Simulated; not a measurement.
# CuNi5: further runs on a relaxed guess

The task, for CuNi5: see whether it has a gap, which orbitals make up the states near it and how charge is shared, tighten the relaxation and test it by its phonons.

Method: DFT PBE, scalar-relativistic, plane waves, PAW.

2 further runs of the same task are left out: 2 set aside as unsound or not needed.

**1. Starting point**

It takes space group P4/mmm (No. 123, tetragonal). The conventional cell has a = 2.499 Å, b = 2.499 Å, c = 10.618 Å, α = 90.00°, β = 90.00°, γ = 90.00°. Around Cu (site symmetry 4/mmm) lie 4 Cu at 2.50 Å and 8 Ni at 2.54 Å. Around Ni (site symmetry 4mm) lie 8 Ni at 2.47 to 2.50 Å and 4 Cu at 2.54 Å. Ni (site symmetry 4mm) has 12 Ni at 2.47 to 2.50 Å as nearest neighbours. Ni (site symmetry 4/mmm) is surrounded by 12 Ni at 2.49 to 2.50 Å.

Structure file:

```
CELL_PARAMETERS angstrom
2.49874 0.00000 0.00000
0.00000 2.49874 0.00000
0.00000 0.00000 10.61770
ATOMIC_POSITIONS crystal
Cu 0.50000 0.50000 0.50000
Ni 0.00000 0.00000 0.67205
Ni 0.50000 0.50000 0.83497
Ni 0.00000 0.00000 0.00000
Ni 0.50000 0.50000 0.16503
Ni 0.00000 0.00000 0.32795
```

The cell was relaxed beforehand at this level, from a generated guess; it needn't be the stable form of this composition. At a tolerance of 0.05 Å it has space group P4/mmm (No. 123); it has 11.05 Å³/atom, an uncorrected energy of +0.02 eV/atom over the elements.

**2. Bands, states and charges**

File input.yaml:

```yaml
crystal:
  lattice:
    - [2.498744317, 0.0, 0.0]
    - [0.0, 2.498744317, 0.0]
    - [0.0, 0.0, 10.6177000757]
  atoms:
    - { symbol: Cu, position: [0.5, 0.5, 0.5] }
    - { symbol: Ni, position: [0.0, 0.0, 0.6720450214], spin: 0.57 }
    - { symbol: Ni, position: [0.5, 0.5, 0.8349707101], spin: 0.72 }
    - { symbol: Ni, position: [0.0, 0.0, 0.0], spin: 0.77 }
    - { symbol: Ni, position: [0.5, 0.5, 0.1650292899], spin: 0.72 }
    - { symbol: Ni, position: [0.0, 0.0, 0.3279549786], spin: 0.57 }
basis:
  ecutwfc: 420
kpoints:
  mp_grid: { grid: [14, 14, 4] }
  band_path:
    path:
      - [[0.0, 0.0, 0.0], [0.0, 0.5, 0.0], [0.5, 0.5, 0.0], [0.0, 0.0, 0.0], [0.0, 0.0, 0.5], [0.0, 0.5, 0.5], [0.5, 0.5, 0.5], [0.0, 0.0, 0.5]]
      - [[0.0, 0.5, 0.0], [0.0, 0.5, 0.5]]
      - [[0.5, 0.5, 0.0], [0.5, 0.5, 0.5]]
    npoints: 14
hamiltonian:
  xc: pbe
scf:
  occupations: { method: gaussian, width: 0.1 }
  n_extra_bands: 15
output:
  forces: true
  stress: true
  eigenvalues: true
  populations: true
  dos: { projected: true, de: 0.02, nscf_kmesh: { grid: [17, 17, 5] } }
  bader: true
  write_density: true
  write_potential: true
  elf: true
  volumetric_format: npy
magnetization:
  spin_polarized: true
checkpoint:
  read: start.run
  write: ck
  compress: false
  write_wavefunctions: false
  write_every: 100000
```

The run is started by

```sh
> dft run input.yaml --threads 1 --pin off --max-ram 2560MiB --backend cpu --events-out ev --progress --plain --runs-dir out
```

The program printed:

```text
Warning: checkpoint.read: spin seed differs: saved b803dd96913d…, current e437f1ff2d09…; the loaded state replaces the seed-built initial guess (but the starting_ns of a DFT+U solve that opens without the state's occupation matrices), so the run may converge into the producing seed's basin, or, where the symmetry group that follows from this deck's starting moments and starting_ns does not hold the saved magnetisation, lose that magnetisation at its first build. Where atoms have moved since the state was saved, this difference can also decide whether moments are moved with them. A self-consistent run of this deck without the state starts from its starting moments and, under a DFT+U term, its starting_ns
Warning: RAYON_NUM_THREADS=1 ignored (pool sized by the plan → 1); use --threads N
scf.n_extra_bands = 15 over 55 filled bands (N_el = 109.0): the run solves 70 bands
Engine: dft, x86_64-unknown-linux-gnu
Pseudopotentials: kind: paw
Pseudopotential: Cu, paw, valence charge 19, recommended cutoff 420 eV (normal), Cu.paw
Pseudopotential: Ni, paw, valence charge 18, recommended cutoff 420 eV (normal), Ni.paw
Functional definition: PBE
  parameter kappa = 0.804
  parameter beta = 0.06672455060314922
  exchange = pbe_x(kappa = kappa, mu = beta*pi^2/3)
  correlation = pbe_c(beta = beta)
Crystal: 6 atoms, lattice volume = 66.294 Å³
Basis set: ecut = 420 eV, 1275 PW (Γ), exchange–correlation on 36×36×144 points (8 copies of the dense FFT grid, shifted against one another)
Bands: 70, of which v1, the nominal top of the filled ones, is band 55 counted from 1 (54 counted from 0)
Symmetry: 16 space group operations
Space group: P4/mmm (ITA 123), of the structure as read, at distance tolerance 4.0e-5 Å
Magnetic group: BNS 123.339 (UNI 999), of the structure as read, at distance tolerance 4.0e-5 Å
k-points: 108 of 784
Non-local potential: Cu, projectors of the file, l = 0: 3, l = 1: 2, l = 2: 3, l = 3: 1
Non-local potential: Ni, projectors of the file, l = 0: 3, l = 1: 2, l = 2: 3, l = 3: 1
PAW form: soft (Blöchl's): semilocal exchange-correlation on the pseudo side does not see the compensation charge
PAW one-centre angular grid: Cu, 590 points (default); XC on 64 Gauss nodes
PAW one-centre angular grid: Ni, 590 points (default); XC on 64 Gauss nodes
Initial density: read from a saved state, or passed on in memory by an earlier SCF of this step, an earlier step, the calling program or the single point that the run made first
Stability of the state it starts from, as read at its close in the collinear treatment: not read negative (Ritz values of 1 − χ₀K, real part plus size of imaginary part, from 0.85 to 1.0, by its mixing steps under the symmetry group of the SCF that read it); its run was given moments
Starting moments: Σ|m| = 3.35 μB on 5 of 6 sites; this step starts from the density that it was given
Initial wavefunctions: pseudopotential atomic-orbital guess
Functional: x = pbe(κ = 0.804, μ = 0.2195149727645171), c = pbe(β = 0.06672455060314922)
iter 1 solved again at ethr=9.78e-9 eV; its pass at ethr=3.10e-3 eV (dr2=1.07e-5 eV) is discarded
SCF iter   1: F=—  HF=-35823.701984 eV  |F-HF|=—  |Δ(HF+E_count)|=         —  Δρ=4.45e-7 (↑4.02e-7 ↓4.45e-7)  dr2=2.86e-10  dr2_m=2.50e-12  M=2.862 μB ∫|m|=3.334 μB  β_m=0.30  ethr=9.78e-9  ⟨swp⟩=4.0  Hψ=92933  notcnv=0
eigensolver tolerance schedule: the retry pair's looser diagonalisation over-reported the residual by 37254.62 of it (diagonalisation noise at 0.13 of the residual, at the tolerance the schedule requests for it); recorded, not acted on — ethr = c·dr2/N_el stays at c = 1.0e-1
preconditioner: auto → Kerker (q_TF=auto, 2.964 Å⁻¹)  [metal: Δε(μ)=0.001 eV  Ē_g=10.524 eV  σ=0.100 eV  W_gap=0.01  n_scr=30 (ndim 8)  ℏωp=35.6 eV  f_vac=0.000  D(μ)=9.66/eV (n_scr^D=140)]
spin=Collinear: Kerker preconditioning applied to the charge; magnetization (m = ρ↑ − ρ↓) channel mixes plain (no charge-response kernel on spin).
SCF iter   2: F=-35823.701984 eV  HF=-35823.701984 eV  |F-HF|=2.91e-10  |Δ(HF+E_count)|=   1.06e-7  Δρ=4.88e-7 (↑3.50e-7 ↓4.88e-7)  dr2=2.73e-10  dr2_m=5.26e-12  M=2.862 μB ∫|m|=3.334 μB  ethr=1.00e-12  ⟨swp⟩=10.9  Hψ=95735  notcnv=0
SCF 1 converged in 2 iterations: F = -35823.701984 eV  dr2 = 2.73e-10
NSCF: frozen V_eff on 129 k-points
NSCF: frozen V_eff on 135 k-points
SCF converged after 2 iterations
Magnetization: 2.8619 μB (55.9309 up, 53.0691 down)
Absolute magnetization: 3.3417 μB (∫|ρ↑−ρ↓|, with the PAW one-centre terms)
Spin contamination: 0.0459 ħ² per cell (⟨S²⟩ above its minimum at these occupations)
Per-site moments (μB) at R_I (Å): [(0.008381791868193579, 1.0307320307624999), (0.5154370947336837, 1.0200018285807342), (0.6580549118861918, 1.0200018285807342), (0.6997001960485824, 1.0264685030283667), (0.6580549118861919, 1.0200018285807344), (0.5154370947336835, 1.0200018285807344)]
Free energy (F): -35823.701984 eV
Harris-Foulkes:  -35823.701984 eV  (|F-HF|=2.91e-10)
Internal energy: -35823.653672 eV  (E = F + TS)
E sigma→0 (E₀):  -35823.677828 eV
Entropy (-TS):   -0.048312 eV (-8.052 meV/atom)
Fermi energy:    17.819237 eV
--- Per-component energies (eV) ---
  E_band       = -1782.720909
  E_kinetic    = 1710.880527
  E_local      = -21254.684492  (includes V_loc(G=0)·N_el)
  E_nonlocal   = 3568.306480
  E_hartree    = 8966.530770
  E_xc         = -513.448444
  E_vxc        = -662.172771  (∫ρ·V_xc dr)
  E_paw        = -9811.631525  (= ΣΔE_a)
  E_vpaw       = -3078.117490  (= ΣTr[D̂ρ^β])
  E_aug_tail   = 0.002646  (compensation charges beyond the density's cutoff)
  E_ewald      = -18489.609634
  E_smearing   = -0.048312  (= −TS)
  E_closure    = 0.000000  (closes the sum)
  Σ components = -35823.701984   (vs F -35823.701984, Δ=0.00e0)
--- Forces (eV/Å), atoms counted from 1 ---
  atom   1  Cu    -0.00000000    -0.00000000     0.00000000
  atom   2  Ni     0.00000000     0.00000000     0.00186232
  atom   3  Ni     0.00000000     0.00000000     0.00005946
  atom   4  Ni    -0.00000000     0.00000000     0.00000000
  atom   5  Ni     0.00000000     0.00000000    -0.00005946
  atom   6  Ni     0.00000000     0.00000000    -0.00186232
  max |Σ_I F_I| component: 7.89e-30 eV/Å
--- Stress (GPa, compression-positive) ---
       -0.010499       0.000000       0.000000
        0.000000      -0.010499       0.000000
        0.000000       0.000000      -0.017064
  P = ⅓ Tr σ = -0.0127 GPa (-0.127 kbar)
--- Band table (eV; the first three rows and the last of 216) ---
  k-point 0 ↑: bands = ["-94.6430", "-85.8748", "-85.8250", "-85.8201", "-85.4793", "-85.4793", "-52.0151", "-51.9696", "-51.9696", "-46.3131", "-46.2201", "-46.2039", "-46.2039", "-46.1655", "-46.1471", "-46.1471", "-46.1322", "-46.1322", "-45.8310", "-45.8310", "-45.8309", "-45.8309", "-45.8207", "-45.8195", "8.7340", "10.0615", "10.1634", "12.8012", "12.9304", "13.1933", "13.6444", "13.9611", "14.1201", "14.8122", "15.1038", "15.3286", "15.3286", "15.4276", "15.5820", "15.5820", "15.7711", "15.8647", "15.8647", "16.0922", "16.3381", "16.4217", "16.5498", "16.5809", "16.6009", "16.6009", "16.7783", "16.7881", "16.9393", "16.9393", "17.0361", "17.2722", "17.3333", "17.3638", "17.3638", "20.0949", "26.6199", "32.3443", "32.3443", "32.8750", "33.2356", "34.3338", "34.3338", "34.4727", "34.4727", "37.0316"]
  k-point 1 ↑: bands = ["-94.6431", "-85.8748", "-85.8250", "-85.8201", "-85.4793", "-85.4793", "-52.0151", "-51.9696", "-51.9696", "-46.3131", "-46.2201", "-46.2039", "-46.2039", "-46.1655", "-46.1471", "-46.1471", "-46.1322", "-46.1322", "-45.8310", "-45.8310", "-45.8310", "-45.8310", "-45.8206", "-45.8196", "8.8233", "9.5229", "10.8244", "12.3369", "13.1217", "13.1980", "13.6697", "13.8636", "14.2356", "14.7164", "15.1836", "15.3469", "15.3469", "15.4005", "15.5249", "15.5249", "15.6853", "15.9418", "15.9418", "16.0923", "16.1515", "16.3847", "16.4981", "16.4981", "16.5733", "16.5789", "16.7834", "17.0295", "17.0435", "17.0435", "17.2826", "17.3241", "17.3241", "17.3263", "17.4525", "19.6178", "27.2521", "30.8623", "32.4807", "32.4807", "33.5336", "33.5336", "35.3275", "35.4609", "35.4609", "37.0479"]
  k-point 2 ↑: bands = ["-94.6431", "-85.8748", "-85.8250", "-85.8201", "-85.4793", "-85.4793", "-52.0151", "-51.9696", "-51.9696", "-46.3131", "-46.2201", "-46.2039", "-46.2039", "-46.1655", "-46.1471", "-46.1471", "-46.1322", "-46.1322", "-45.8310", "-45.8310", "-45.8310", "-45.8310", "-45.8204", "-45.8198", "9.0804", "9.0978", "11.5290", "11.6799", "13.1831", "13.2023", "13.7294", "13.7635", "14.3430", "14.6130", "15.2725", "15.3479", "15.3773", "15.3773", "15.4663", "15.4663", "15.6175", "16.0225", "16.0225", "16.0627", "16.0924", "16.4012", "16.4012", "16.4400", "16.5416", "16.5770", "16.7886", "17.0229", "17.1734", "17.1734", "17.2384", "17.2384", "17.2994", "17.3127", "18.4235", "18.6948", "28.4939", "29.1843", "32.8543", "32.8543", "32.9150", "32.9150", "36.5784", "36.5784", "36.7824", "36.7824"]
  k-point 107 ↓: bands = ["-94.5991", "-84.9759", "-84.9758", "-84.9667", "-84.8164", "-84.8164", "-52.0100", "-52.0100", "-51.9631", "-45.4880", "-45.4880", "-45.4512", "-45.4512", "-45.3969", "-45.3969", "-45.3795", "-45.3787", "-45.3749", "-45.2822", "-45.2822", "-45.2816", "-45.2816", "-45.2177", "-45.2173", "13.3565", "13.6754", "13.6956", "13.7062", "14.0294", "14.0294", "14.2561", "14.3553", "14.3553", "14.5213", "15.0721", "15.0721", "15.4036", "15.4036", "16.2104", "16.6305", "17.0535", "17.0535", "17.1464", "17.4065", "17.4086", "17.4086", "17.6611", "17.7257", "17.7707", "18.1637", "18.1643", "18.1958", "18.3309", "18.3312", "21.0937", "21.0937", "21.1912", "21.1912", "25.4018", "25.4018", "25.4774", "25.4774", "26.5525", "26.7032", "27.1798", "27.2054", "27.7050", "27.7219", "28.5013", "28.8379"]
--- Löwdin populations: 6 sites ---
  site symbol       q [e]    m [muB]
     0     Cu     18.7708     0.0118
     1     Ni     17.8162     0.5082
     2     Ni     17.7718     0.6478
     3     Ni     17.7727     0.6887
     4     Ni     17.7718     0.6478
     5     Ni     17.8162     0.5082
  spilling = 0.011745 (of n_electrons = 109.000000)
--- Bader charges: 6 sites ---
  site symbol  charge [e]  shift [e]    m [muB]
     0     Cu      0.0241     0.0002    -0.0126
     1     Ni     -0.0168     0.0001     0.4874
     2     Ni      0.0034     0.0000     0.6203
     3     Ni      0.0026     0.0000     0.6590
     4     Ni      0.0034     0.0000     0.6203
     5     Ni     -0.0168     0.0001     0.4874
  estimated error of the sums over rays = 3.6e-4 e
```

Run time: 1.9 min. Hardware: 1 thread of Intel Xeon Platinum 8488C (Sapphire Rapids), shared host; peak memory 0.96 GiB.

start.run is the saved state of the run that this one goes on from.

Site by site:

| atom | moment in the atom's sphere (μB) | Löwdin electrons | Bader charge (e) | Bader volume (Å³) |
| --- | --- | --- | --- | --- |
| Cu1 | 0.01 | 18.77 | +0.02 | 11.2 |
| Ni2 | 0.52 | 17.82 | -0.02 | 11.2 |
| Ni3 | 0.66 | 17.77 | +0.00 | 10.9 |
| Ni4 | 0.70 | 17.77 | +0.00 | 10.9 |
| Ni5 | 0.66 | 17.77 | +0.00 | 10.9 |
| Ni6 | 0.52 | 17.82 | -0.02 | 11.2 |

The Löwdin counts miss 1.28 of the 109 electrons, which the atomic orbitals do not span, so they are no charges.

bands.tsv at the labelled points (eV, zero at the Fermi level; the bands nearest the Fermi level):

```
point  band 55 up  band 52 dn  band 56 up  band 53 dn  band 54 dn  band 55 dn  band 56 dn  band 57 up
    Γ       -0.78       -0.47       -0.55       -0.22       -0.18       -0.18       -0.03       -0.49
    X        0.00       -0.09        0.34       -0.02        0.07        0.08        0.83        0.42
    M        2.28        0.38        2.28        0.51        0.51        2.23        2.23        5.15
    Γ       -0.78       -0.47       -0.55       -0.22       -0.18       -0.18       -0.03       -0.49
    Z       -0.58       -0.24       -0.58       -0.02       -0.02       -0.02        0.05       -0.52
    R       -0.48       -0.24       -0.38       -0.19        0.10        0.12        0.13        0.44
    A        3.23        0.38        3.23        0.51        0.51        3.27        3.27        3.25
    Z       -0.58       -0.24       -0.58       -0.02       -0.02       -0.02        0.05       -0.52
    X        0.00       -0.09        0.34       -0.02        0.07        0.08        0.83        0.42
    R       -0.48       -0.24       -0.38       -0.19        0.10        0.12        0.13        0.44
    M        2.28        0.38        2.28        0.51        0.51        2.23        2.23        5.15
    A        3.23        0.38        3.23        0.51        0.51        3.27        3.27        3.25
```

States per cell in windows of 1 eV, from dos.tsv and pdos.tsv (zero at the Fermi level):

```csv
from,to,total,Cu 3d,Ni 4s,Ni 3d
-8,-7,0.58,0.00,0.44,0.01
-7,-6,0.88,0.02,0.64,0.06
-6,-5,1.47,0.09,0.87,0.29
-5,-4,5.06,1.00,1.18,2.59
-4,-3,10.34,2.84,0.44,6.74
-3,-2,14.83,3.53,0.33,10.42
-2,-1,14.18,1.53,0.27,11.98
-1,0,13.30,0.74,0.25,12.08
0,1,4.45,0.11,0.43,3.59
1,2,1.80,0.04,0.52,0.72
2,3,1.64,0.03,0.47,0.42
3,4,1.34,0.01,0.33,0.23
4,5,0.99,0.01,0.18,0.12
5,6,1.15,0.01,0.35,0.12
```

A further 48 or so states lie below the table's range.

Density in a lattice plane of the grid's cell (edges 2.50 and 10.62 Å, at 0.500 of the third edge), which holds Cu and Ni.

Ten even steps from ' ' (0.17 e/Å³) to '@' (58.31 e/Å³):
```
            
            
    ..**..  
      ::    
            
            
            
            
      ..    
    ::@@::  
      ..    
            
            
            
            
      ::    
    ..**..  
            
            
            
```
Columns run along the first of these edges and rows up along the second, over one cell in 6 and 20 even steps from the bottom left corner. Atoms in the plane (fractional): Cu at (0.50, 0.50), Ni at (0.50, 0.83), Ni at (0.50, 0.17).

ELF in the same plane.

Ten even steps from '0' (0.17) to '9' (0.90):
```
110001
200100
103630
101310
210001
011111
011111
110001
100200
004940
100200
110001
011111
011111
210001
101310
103630
200100
110001
001110
```
Columns run along the first of these edges and rows up along the second, over one cell in 6 and 20 even steps from the bottom left corner. Atoms in the plane (fractional): Cu at (0.50, 0.50), Ni at (0.50, 0.83), Ni at (0.50, 0.17).

Both are smooth fields of the valence electrons: close to the nuclei they are not physical.

Spin density (up less down) in a lattice plane of the grid's cell (edges 2.50 and 10.62 Å, at 0.500 of the third edge), which holds Cu and Ni.

Values in e/Å³, 12 rows by 6 columns:
```
-0.01 -0.01  0.01  0.01  0.01 -0.01
-0.01  0.03  0.60  2.34  0.60  0.03
-0.01 -0.01  0.00  0.01  0.00 -0.01
-0.01 -0.01 -0.01  0.00 -0.01 -0.01
-0.01 -0.01  0.00  0.00  0.00 -0.01
 0.00  0.00  0.01  0.10  0.01  0.00
-0.01 -0.01  0.00  0.00  0.00 -0.01
-0.01 -0.01 -0.01  0.00 -0.01 -0.01
-0.01 -0.01  0.00  0.01  0.00 -0.01
-0.01  0.03  0.60  2.34  0.60  0.03
-0.01 -0.01  0.01  0.01  0.01 -0.01
-0.01 -0.01 -0.01 -0.01 -0.01 -0.01
```
Columns run along the first of these edges and rows up along the second, over one cell in 6 and 12 even steps from the bottom left corner. Atoms in the plane (fractional): Cu at (0.50, 0.50), Ni at (0.50, 0.83), Ni at (0.50, 0.17).

**3. Tight relaxation for the response runs, on the response runs' mesh and smearing**

File input.yaml:

```yaml
crystal:
  lattice:
    - [2.498744317, 0.0, 0.0]
    - [0.0, 2.498744317, 0.0]
    - [0.0, 0.0, 10.6177000757]
  atoms:
    - { symbol: Cu, position: [0.5, 0.5, 0.5] }
    - { symbol: Ni, position: [0.0, 0.0, 0.6720450214], spin: 0.57 }
    - { symbol: Ni, position: [0.5, 0.5, 0.8349707101], spin: 0.72 }
    - { symbol: Ni, position: [0.0, 0.0, 0.0], spin: 0.77 }
    - { symbol: Ni, position: [0.5, 0.5, 0.1650292899], spin: 0.72 }
    - { symbol: Ni, position: [0.0, 0.0, 0.3279549786], spin: 0.57 }
basis:
  ecutwfc: 420
kpoints:
  mp_grid: { grid: [14, 14, 4] }
hamiltonian:
  xc: pbe
scf:
  occupations: { method: gaussian, width: 0.2 }
output:
  forces: true
  stress: true
  eigenvalues: true
  populations: true
magnetization:
  spin_polarized: true
relax:
  adjacent_minimum: "off"
  f_tol: 0.001
  max_steps: 60
  cell: { stress_tol: 0.01 }
```

The run is started by

```sh
> dft run input.yaml --threads 1 --pin off --max-ram 2560MiB --backend cpu --events-out ev --progress --plain --runs-dir out
```

The program printed, shortened:

```text
Warning: RAYON_NUM_THREADS=1 ignored (pool sized by the plan → 1); use --threads N
[...]
[... 4 set-up lines as earlier in the session ...]
[...]
Crystal: 6 atoms, lattice volume = 66.294 Å³
Basis set: ecut = 420 eV, 1275 PW (Γ), exchange–correlation on 36×36×144 points (8 copies of the dense FFT grid, shifted against one another)
Bands: 68, of which v1, the nominal top of the filled ones, is band 55 counted from 1 (54 counted from 0)
[... 2 set-up lines as earlier in the session ...]
Magnetic group: BNS 123.339 (UNI 999), of the structure as read, at distance tolerance 4.0e-5 Å
k-points: 108 of 784
[...]
Starting moments: Σ|m| = 3.35 μB on 5 of 6 sites
[...]
  cell:  # Å, volume = 66.3559 Å³
    - [2.4995386152220473, 3.715816817446107e-36, 0.0]
    - [3.715816817446107e-36, 2.4995386152220473, 0.0]
    - [0.0, 0.0, 10.620868060924952]
  atoms:
    - { symbol: Cu, position: [0.5, 0.5, 0.49999999999999994] }
    - { symbol: Ni, position: [3.3675235746964215e-37, 1.568113422443037e-39, 0.6719745362319122] }
    - { symbol: Ni, position: [0.5, 0.5, 0.8348816789402042] }
    - { symbol: Ni, position: [1.8621346891511058e-37, 1.568113422443037e-39, -8.509392843675906e-22] }
    - { symbol: Ni, position: [0.5, 0.5, 0.16511832105979585] }
    - { symbol: Ni, position: [3.2969584706864846e-37, 1.568113422443037e-39, 0.3280254637680878] }
--- Löwdin populations: 6 sites ---
  site symbol       q [e]    m [muB]
     0     Cu     18.7709     0.0152
     1     Ni     17.8151     0.5123
     2     Ni     17.7722     0.6427
     3     Ni     17.7747     0.6762
     4     Ni     17.7722     0.6427
     5     Ni     17.8151     0.5123
  spilling = 0.011742 (of n_electrons = 109.000000)
```

Wall time 4.8 min (1 thread of Intel Xeon Platinum 8488C (Sapphire Rapids), shared host); peak memory 1 GiB.

Relaxation path:

```csv
step,E - E(step 1) (eV/cell),largest force component (eV/Å),pressure (GPa),volume (Å³)
1,0.0000,0.0063,0.18,66.29
2,0.0000,0.0037,0.09,66.32
3,0.0000,0.0004,0.00,66.36
4,0.0000,0.0004,0.00,66.36
```

Step 1 is the start. Step 4 repeats the geometry before it on a plane-wave basis chosen anew for that cell, so its energy need not be comparable with the rows above.

|  | before | after | change |
| --- | --- | --- | --- |
| a (Å) | 2.499 | 2.500 | 0.0 % |
| b (Å) | 2.499 | 2.500 | 0.0 % |
| c (Å) | 10.618 | 10.621 | 0.0 % |
| volume (Å³/atom) | 11.05 | 11.06 | +0.1 % |
| shortest distance (Å) | 2.473 | 2.473 | 0.0 % |
| space group (0.01 Å) | P4/mmm | P4/mmm | same |

Forces and stress were held to the start's 16 operations: a distortion of lower symmetry was not tested.

Per atom:

| atom | moment in the atom's sphere (μB) | Löwdin electrons |
| --- | --- | --- |
| Cu1 | 0.01 | 18.77 |
| Ni2 | 0.52 | 17.82 |
| Ni3 | 0.65 | 17.77 |
| Ni4 | 0.69 | 17.77 |
| Ni5 | 0.65 | 17.77 |
| Ni6 | 0.52 | 17.82 |

The Löwdin counts miss 1.28 of the 109 electrons, which the atomic orbitals do not span, so they are no charges.

[end of part 1 of 2]
